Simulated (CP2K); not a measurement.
# GFN2-xTB run of ZrHCl3O (SMILES [OH][Zr]([Cl])([Cl])[Cl])

Aim: the energy change on altering one bond length of ZrHCl3O at GFN2-xTB, from 2 runs. 

The results are computed with CP2K 2026.2.

6 further runs of the same task are left out: 6 set aside as unsound or not needed.

### 1 The molecule

The species is ZrHCl3O (6 atoms), meant as a singlet with charge 0. SMILES: `[OH][Zr]([Cl])([Cl])[Cl]`. Geometry: a GFN2-xTB relaxation, a rough one for these elements and not checked as a minimum.

Bond lengths: O1–Zr2 1.821 Å, Zr2–Cl3 2.263 Å, Zr2–Cl4 2.263 Å, Zr2–Cl5 2.262 Å, O1–H6 0.960 Å. Angles: O1–Zr2–Cl3 116.5°, O1–Zr2–Cl4 116.1°, O1–Zr2–Cl5 116.6°, Cl3–Zr2–Cl4 101.7°, Cl3–Zr2–Cl5 101.7°, Cl4–Zr2–Cl5 101.7°, Zr2–O1–H6 179.3°.

### 2 The energy at GFN2-xTB

Input file qs.inp:

```
&GLOBAL
   PROJECT_NAME qs
   RUN_TYPE ENERGY
   PRINT_LEVEL MEDIUM
&END GLOBAL

&FORCE_EVAL
   METHOD QUICKSTEP
   &DFT
      CHARGE 0
      MULTIPLICITY 1
      &QS
         METHOD XTB
         EPS_DEFAULT 1.0E-10
         &XTB
            GFN_TYPE TBLITE
            &TBLITE
               METHOD GFN2
            &END TBLITE
            CHECK_ATOMIC_CHARGES F
         &END XTB
      &END QS
      &POISSON
         PERIODIC NONE
         POISSON_SOLVER ANALYTIC
      &END POISSON
      # self-consistent field
      &SCF
         SCF_GUESS ATOMIC
         EPS_SCF 1.0E-06
         MAX_SCF 150
         ADDED_MOS 4
         &DIAGONALIZATION
            ALGORITHM STANDARD
         &END DIAGONALIZATION
         &MIXING
            METHOD DIRECT_P_MIXING
            ALPHA 0.4
         &END MIXING
         &SMEAR ON
            METHOD FERMI_DIRAC
            ELECTRONIC_TEMPERATURE [K] 300
         &END SMEAR
      &END SCF
      &PRINT
         &MOMENTS
            PERIODIC F
            REFERENCE COM
            MAX_MOMENT 1
         &END MOMENTS
         &MO ON
            ENERGIES T
            OCCUPATION_NUMBERS T
            NDIGITS 6
            &EACH
               QS_SCF 0
            &END EACH
            ADD_LAST NUMERIC
         &END MO
         &HIRSHFELD OFF
         &END HIRSHFELD
      &END PRINT
   &END DFT
   # atoms, cell and kinds
   &SUBSYS
      # vacuum box
      &CELL
         ABC [angstrom] 11.3 11 11.9
         PERIODIC NONE
      &END CELL
      &COORD
         UNIT bohr
         O     -1.0348707     0.7326090     2.6556699
         Zr     0.1829255    -0.1161048    -0.4484131
         Cl     3.6755551    -2.5843706    -0.5187865
         Cl    -2.4783191    -2.3066942    -2.9804760
         Cl     1.3478850     3.1113963    -2.9973891
         H     -1.6931757     1.1631453     4.2893759
      &END COORD
      &TOPOLOGY
         &CENTER_COORDINATES
         &END CENTER_COORDINATES
      &END TOPOLOGY
   &END SUBSYS
&END FORCE_EVAL
```

On the command line:

```
$ OMP_NUM_THREADS=1 cp2k.psmp -i qs.inp -o qs.out
```

Standard output:

```text
CP2K| version string:                                       CP2K version 2026.2
[...]
 GLOBAL| Method name                                                        CP2K
[...]
 GLOBAL| Run type                                                         ENERGY
[...]
                             - Atoms:                                          6
[...]
                             - Spherical basis functions:                     41
[...]
 Number of electrons:                                                         32
[...]
  *** SCF run converged in    23 steps ***
[...]
  Fermi energy:                                                -0.36259512654688
[...]
 TB_DIPOLE| Moment [Debye]         -1.22163714       0.84775897       3.10055089
 TB_DIPOLE| Derivative [a.u.]       0.00000000       0.00000000       0.00000000
[...]
 ENERGY| Total FORCE_EVAL ( QS ) energy [hartree]            -20.013172324573667
[...]
```

Wall time 0.31 s (1 thread of Arm Neoverse V1, shared host).

### 3 The distorted shape

Input file calc.inp:

```
&GLOBAL
    PROJECT_NAME calc
    RUN_TYPE ENERGY
    PRINT_LEVEL MEDIUM
&END GLOBAL

&FORCE_EVAL
    METHOD Quickstep
    &DFT
        &QS
            METHOD XTB
            EPS_DEFAULT 1.0E-10
            &XTB
                GFN_TYPE TBLITE
                &TBLITE
                    METHOD GFN2
                &END TBLITE
                CHECK_ATOMIC_CHARGES F
            &END XTB
        &END QS
        &POISSON
            PERIODIC NONE
            POISSON_SOLVER ANALYTIC
        &END POISSON
        &SCF
            SCF_GUESS ATOMIC
            EPS_SCF 1.0E-06
            MAX_SCF 150
            ADDED_MOS 4
            &DIAGONALIZATION
                ALGORITHM STANDARD
            &END DIAGONALIZATION
            &MIXING
                METHOD DIRECT_P_MIXING
                ALPHA 0.4
            &END MIXING
            &SMEAR ON
                METHOD FERMI_DIRAC
                ELECTRONIC_TEMPERATURE [K] 300
            &END SMEAR
        &END SCF
        &PRINT
            &MOMENTS
                PERIODIC F
                REFERENCE COM
                MAX_MOMENT 1
            &END MOMENTS
            &MO ON
                ENERGIES T
                OCCUPATION_NUMBERS T
                NDIGITS 6
                &EACH
                    QS_SCF 0
                &END EACH
                ADD_LAST NUMERIC
            &END MO
            &HIRSHFELD OFF
            &END HIRSHFELD
        &END PRINT
    &END DFT
    &SUBSYS
        &CELL
            ABC 11.1 10.9 11.9
            PERIODIC NONE
        &END CELL
        &COORD
            UNIT bohr
            O     -0.6855605     0.4857503     2.6486326
            Zr     0.5322357    -0.3629635    -0.4554505
            Cl     3.6755551    -2.5843706    -0.5187865
            Cl    -2.1290089    -2.5535529    -2.9875134
            Cl     1.6971952     2.8645376    -3.0044264
            H     -1.3438655     0.9162866     4.2823386
        &END COORD
        &TOPOLOGY
            &CENTER_COORDINATES
            &END CENTER_COORDINATES
        &END TOPOLOGY
    &END SUBSYS
&END FORCE_EVAL
```

On the command line:

```
$ OMP_NUM_THREADS=1 cp2k.psmp calc.inp > calc.out
```

Standard output:

```text
CP2K| version string:                                       CP2K version 2026.2
[...]
 GLOBAL| Method name                                                        CP2K
[...]
 GLOBAL| Run type                                                         ENERGY
[...]
                             - Atoms:                                          6
[...]
                             - Spherical basis functions:                     41
[...]
 Number of electrons:                                                         32
[...]
  *** SCF run converged in    24 steps ***
[...]
  Fermi energy:                                                -0.35275663773830
[...]
 TB_DIPOLE| Moment [Debye]         -0.51610980       0.35061227       3.16767944
 TB_DIPOLE| Derivative [a.u.]       0.00000000       0.00000000       0.00000000
[...]
 ENERGY| Total FORCE_EVAL ( QS ) energy [hartree]            -20.002950810421947
[...]
```

Wall time 0.3 s (1 thread of Arm Neoverse V1, shared host).

### 4 Outcome

Level: GFN2-xTB.

| quantity | value |
| --- | --- |
| first shape: total energy | -20.01317 Eh |
| first shape: dipole moment (from atomic charges alone) | 3.44 D |
| first shape: HOMO energy | -12.28 eV |
| first shape: LUMO energy | -8.97 eV |
| first shape: HOMO–LUMO gap | 3.31 eV |
| distorted shape: total energy | -20.00295 Eh |
| distorted shape: dipole moment (from atomic charges alone) | 3.23 D |
| distorted shape: HOMO energy | -12.21 eV |
| distorted shape: LUMO energy | -8.72 eV |
| distorted shape: HOMO–LUMO gap | 3.49 eV |
| energy change with the Zr2–Cl3 bond shortened from 2.263 to 2.037 Å | 0.278 eV |

With the Zr2–Cl3 bond shortened from 2.263 to 2.037 Å the energy rises by 0.28 eV (6.4 kcal/mol). The dipole (first shape) comes from point charges on the atoms alone, without atomic dipoles, so it is partial. The dipole (distorted shape) comes from point charges on the atoms alone, without atomic dipoles, so it is partial.
